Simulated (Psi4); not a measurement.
**B3LYP/6-31G(d) (Cartesian functions) run of C5H10O2 (4-methyl-1,3-dioxane)**

What is the energy change on altering one bond length of C5H10O2 (4-methyl-1,3-dioxane) at B3LYP/6-31G* (Cartesian functions)? 

The calculation is run with Psi4 1.11.

1 further run of the same task is left out (it didn't finish).

## Step 1: The molecule

C5H10O2: 17 atoms, total charge 0, spin state singlet. As SMILES, `CC1CCOCO1`. The coordinates come from a PBE0-D4/def2-TZVP relaxation. This is one conformer, not always the lowest.

Some bond lengths: C1–C2 1.507 Å, C2–C3 1.521 Å, C3–C4 1.517 Å, C4–O5 1.413 Å, O5–C6 1.394 Å, C2–O7 1.421 Å, C6–O7 1.393 Å, C1–H8 1.092 Å, C1–H9 1.091 Å, C1–H10 1.092 Å, C2–H11 1.104 Å, C3–H12 1.094 Å, C3–H13 1.094 Å, C4–H14 1.091 Å, C4–H15 1.102 Å, C6–H16 1.089 Å. Some angles: C1–C2–C3 113.6°, C1–C2–O7 107.7°, C3–C2–O7 109.3°, C2–C3–C4 109.4°, C3–C4–O5 110.5°, C4–O5–C6 110.6°, O5–C6–O7 113.0°, C2–O7–C6 111.5°, C1–C2–H11 109.6°, C3–C2–H11 108.5°.

## Step 2: Energy and gradient at B3LYP/6-31G(d) (Cartesian functions)

Input file calc.py:

```python
import psi4

psi4.set_memory('2200 MB')
psi4.set_num_threads(1)
psi4.set_output_file('run.log', False)

mol = psi4.geometry("""
C
C 1 1.506735
C 2 1.521121 1 113.57469
C 3 1.517281 2 109.41707 1 172.18986
O 4 1.412956 3 110.4772 2 -52.63331
C 5 1.393776 4 110.60144 3 56.43446
O 6 1.393228 5 113.0127 4 -61.39462
H 1 1.092216 2 110.42164 7 -178.35891
H 1 1.091274 8 108.64851 2 -121.4052
H 1 1.092231 9 108.38152 8 117.80072
H 2 1.104188 7 108.04063 6 61.63573
H 3 1.094157 4 110.34945 5 -174.20535
H 3 1.094329 12 108.18205 4 119.88319
H 4 1.090876 5 106.7874 6 178.4025
H 4 1.102125 14 108.05918 5 -117.65454
H 6 1.089442 7 107.29341 2 179.9537
H 6 1.106529 16 110.35967 7 -119.17167
symmetry c1
no_reorient
no_com
""")

psi4.set_options({
    'basis': '6-31G*',
    'reference': 'rks',
    'puream': False,
    'e_convergence': 1e-09,
    'd_convergence': 1e-08,
    'scf_type': 'pk',
    'dft_radial_points': 99,
    'dft_spherical_points': 590,
})

energy_value, wavefunction = psi4.gradient('b3lyp', return_wfn=True)
psi4.oeprop(wavefunction, 'MULLIKEN_CHARGES', 'MAYER_INDICES', 'WIBERG_LOWDIN_INDICES', title='B3LYP')
print('gradient / Eh bohr^-1')
print(energy_value.np.round(6))
print(f'energy = {wavefunction.energy():.10f} Eh')
```

Started as:

```bash
python calc.py
```

run.log:

```text
[...]
  Running in c1 symmetry.
[...]
  Nuclear repulsion =  341.586593894944770
[...]
  Multiplicity = 1
[...]
  Nalpha       = 28
  Nbeta        = 28
[...]
    Number of basis functions: 125
[...]
   @RKS iter   1:  -346.60347980357022   -1.29899e-01   7.02528e-03 DIIS/ADIIS
[...]
   @RKS iter  12:  -346.98543938598573   -3.46745e-12   7.29004e-09 DIIS
[...]
    Orbital Energies [Eh]
    ---------------------
    Doubly Occupied:
       1A    -19.149133     2A    -19.147524     3A    -10.271798
       4A    -10.237041     5A    -10.232398     6A    -10.183315
       7A    -10.175753     8A     -1.077657     9A     -1.008228
      10A     -0.805718    11A     -0.729050    12A     -0.675954
      13A     -0.631117    14A     -0.577856    15A     -0.505325
      16A     -0.499518    17A     -0.478429    18A     -0.454229
      19A     -0.450289    20A     -0.412263    21A     -0.393545
      22A     -0.383977    23A     -0.368813    24A     -0.351357
      25A     -0.322210    26A     -0.315388    27A     -0.266350
      28A     -0.258595
[...]
  @RKS Final Energy:  -346.98543938598573
   => Energetics <=
    Nuclear Repulsion Energy =            341.5865938949447695
    One-Electron Energy =               -1148.4375590548218042
    Two-Electron Energy =                 498.8139752655851566
    DFT Exchange-Correlation Energy =     -38.9484494916939070
    Empirical Dispersion Energy =           0.0000000000000000
    VV10 Nonlocal Energy =                  0.0000000000000000
    Total Energy =                       -346.9854393859857282
[...]
 Multipole Moments:
 ------------------------------------------------------------------------------------
     Multipole            Electronic (a.u.)      Nuclear  (a.u.)        Total (a.u.)
 ------------------------------------------------------------------------------------
 L = 1.  Multiply by 2.5417464519 to convert [e a0] to [Debye]
 Dipole X            :          3.5509174           -4.2663728           -0.7154554
 Dipole Y            :          1.2285128           -1.4095986           -0.1810858
 Dipole Z            :          3.4075431           -3.5334254           -0.1258823
 Magnitude           :                                                    0.7486754
[...]
  -Total Gradient:
     Atom            X                  Y                   Z
    ------   -----------------  -----------------  -----------------
       1        0.000200964445    -0.000402584521     0.004990491971
       2        0.005266875881    -0.001739093967     0.000134158475
       3        0.001617914966     0.005240186980     0.002633972739
       4        0.003789967067     0.003887632588    -0.004364426924
       5       -0.007260635763     0.003354515228    -0.006377054669
       6       -0.000917777653    -0.006563809531    -0.004171791277
       7       -0.006031901819    -0.004644764354     0.006282739105
       8        0.001796464615     0.000961708864     0.001232075534
       9       -0.000167351009    -0.002024524145     0.001144451338
      10       -0.001665047410     0.000846899829     0.001211686604
      11        0.001699063247    -0.000610526551    -0.000242096775
      12        0.001809503826     0.001611271587     0.000693944713
[...]
  Mulliken Charges: (a.u.)
   Center  Symbol    Alpha    Beta     Spin     Total
       1     C     3.22604  3.22604  0.00000 -0.45208
       2     C     2.93061  2.93061  0.00000  0.13877
       3     C     3.13721  3.13721  0.00000 -0.27443
       4     C     3.02400  3.02400  0.00000 -0.04799
       5     O     4.22593  4.22593  0.00000 -0.45185
       6     C     2.91096  2.91096  0.00000  0.17808
       7     O     4.23344  4.23344  0.00000 -0.46687
       8     H     0.42888  0.42888  0.00000  0.14225
       9     H     0.42090  0.42090  0.00000  0.15820
      10     H     0.42159  0.42159  0.00000  0.15681
      11     H     0.44601  0.44601  0.00000  0.10798
[...]
```

Standard output:

```text
gradient / Eh bohr^-1
[[ 0.000201 -0.000403  0.00499 ]
 [ 0.005267 -0.001739  0.000134]
 [ 0.001618  0.00524   0.002634]
 [ 0.00379   0.003888 -0.004364]
 [-0.007261  0.003355 -0.006377]
 [-0.000918 -0.006564 -0.004172]
 [-0.006032 -0.004645  0.006283]
 [ 0.001796  0.000962  0.001232]
 [-0.000167 -0.002025  0.001144]
 [-0.001665  0.000847  0.001212]
 [ 0.001699 -0.000611 -0.000242]
 [ 0.00181   0.001611  0.000694]
 [-0.001321  0.001116  0.000533]
 [-0.000202  0.001708 -0.001224]
 [ 0.001887 -0.000226 -0.000924]
 [-0.001275 -0.000929 -0.000516]
 [ 0.000774 -0.001589 -0.001036]]
energy = -346.9854393860 Eh
```

Wall time 2.8 min (1 thread of Intel Xeon Platinum 8175M at 2.50GHz (Skylake/Cascade Lake), shared host); peak memory 0.91 GiB.

## Step 3: The distorted shape, same level

Input file c5h10o2.json:

```json
{
  "schema_name": "qcschema_input",
  "schema_version": 1,
  "molecule": {
    "schema_name": "qcschema_molecule",
    "schema_version": 2,
    "symbols": ["C", "C", "C", "C", "O", "C", "O", "H", "H", "H", "H", "H", "H", "H", "H", "H", "H"],
    "geometry": [3.79763519, 0.83332576, -0.80070342, 1.22936511, 0.13357907, 0.2100166, -0.68993523, 2.26738222, 0.04897414, -3.28250719, 1.27349966, 0.76442445, -3.88570777, -0.88864938, -0.68149949, -2.03969101, -2.74428484, -0.3881951, 0.33947418, -1.96755072, -1.20550165, 4.58682262, 2.41226752, 0.26895716, 5.28437344, -1.00769646, -0.64333836, 3.6561703, 1.38803596, -2.78374422, 1.39877906, -0.45595879, 2.20443355, -0.14450358, 3.820019, 1.30078542, -0.7336257, 2.98630963, -1.88952581, -4.76499734, 2.6608232, 0.40783313, -3.32619766, 0.78789674, 2.789266, -2.59351305, -4.34854894, -1.55355141, -1.93526474, -3.30757441, 1.62283255],
    "molecular_charge": 0,
    "molecular_multiplicity": 1,
    "fix_symmetry": "c1",
    "fix_com": true,
    "fix_orientation": true
  },
  "driver": "gradient",
  "model": {
    "method": "b3lyp",
    "basis": "6-31G*"
  },
  "keywords": {
    "puream": false,
    "e_convergence": 1e-09,
    "d_convergence": 1e-08,
    "scf_type": "pk",
    "dft_radial_points": 99,
    "dft_spherical_points": 590
  }
}
```

Started as:

```bash
psi4 --qcschema c5h10o2.json -n 1 --memory 2200MB
```

stdout, cut to the lines that bear on the results:

```text
[...]
  Running in c1 symmetry.
[...]
  Nuclear repulsion =  340.924446862458410
[...]
  Multiplicity = 1
[...]
  Nalpha       = 28
  Nbeta        = 28
[...]
    Number of basis functions: 125
[...]
   @RKS iter   1:  -346.59280011394299   -1.74395e-01   6.98252e-03 ADIIS/DIIS
[...]
   @RKS iter  12:  -346.97375083703753   -3.80851e-12   7.94832e-09 DIIS
[...]
  @RKS Final Energy:  -346.97375083703753
   => Energetics <=
    Nuclear Repulsion Energy =            340.9244468624584101
    One-Electron Energy =               -1147.1141308798921727
    Two-Electron Energy =                 498.1225804697962758
    DFT Exchange-Correlation Energy =     -38.9066472894000057
    Empirical Dispersion Energy =           0.0000000000000000
    VV10 Nonlocal Energy =                  0.0000000000000000
    Total Energy =                       -346.9737508370375281
[...]
 Multipole Moments:
[...]
  -Total Gradient:
     Atom            X                  Y                   Z
    ------   -----------------  -----------------  -----------------
       1       -0.041682347603     0.045798744531    -0.003042217986
       2       -0.004604163375     0.003494052670    -0.005435611406
       3       -0.001793231656    -0.006861913221     0.001143713450
       4        0.004322635064    -0.003122732050    -0.004154410519
       5        0.008978928594     0.000484532001     0.004991592249
       6        0.001651368162     0.007387306428    -0.002082892245
       7       -0.005031980293     0.004315502929     0.006579237893
       8       -0.002977720141     0.000395187348    -0.001288870039
       9        0.041205650051    -0.051931121656     0.004826397262
      10       -0.002117518068     0.001823332227     0.002024918314
      11       -0.000325795035    -0.000130536859    -0.001612150935
      12       -0.000502989744    -0.002229387815    -0.001047598197
[...]
```

Wall time 2.8 min (1 thread of Intel Xeon Platinum 8175M at 2.50GHz (Skylake/Cascade Lake), shared host); peak memory 0.91 GiB.

## Step 4: What came out

Level: B3LYP/6-31G* (Cartesian functions).

| quantity | value |
| --- | --- |
| first shape: total energy | -346.98544 Eh |
| first shape: dipole moment | 1.90 D |
| first shape: HOMO energy | -7.04 eV |
| first shape: LUMO energy | 2.56 eV |
| first shape: HOMO–LUMO gap | 9.59 eV |
| first shape: largest force on an atom | 0.526 eV/Å |
| distorted shape: total energy | -346.97375 Eh |
| distorted shape: dipole moment | 1.92 D |
| distorted shape: HOMO energy | -7.05 eV |
| distorted shape: LUMO energy | 2.41 eV |
| distorted shape: HOMO–LUMO gap | 9.47 eV |
| distorted shape: largest force on an atom | 3.418 eV/Å |
| energy change with the C1–H9 bond stretched from 1.091 to 1.255 Å | 0.318 eV |

With the C1–H9 bond stretched from 1.091 to 1.255 Å the energy rises by 0.32 eV (7.3 kcal/mol). The first shape isn't relaxed at this level, so the change isn't measured from a minimum. The largest force (first shape) is 0.53 eV/Å: the shape isn't a stationary point for this species at this level. Mulliken charges (first shape) run from -0.47 on O7 to +0.18 on C6; they depend strongly on the basis.
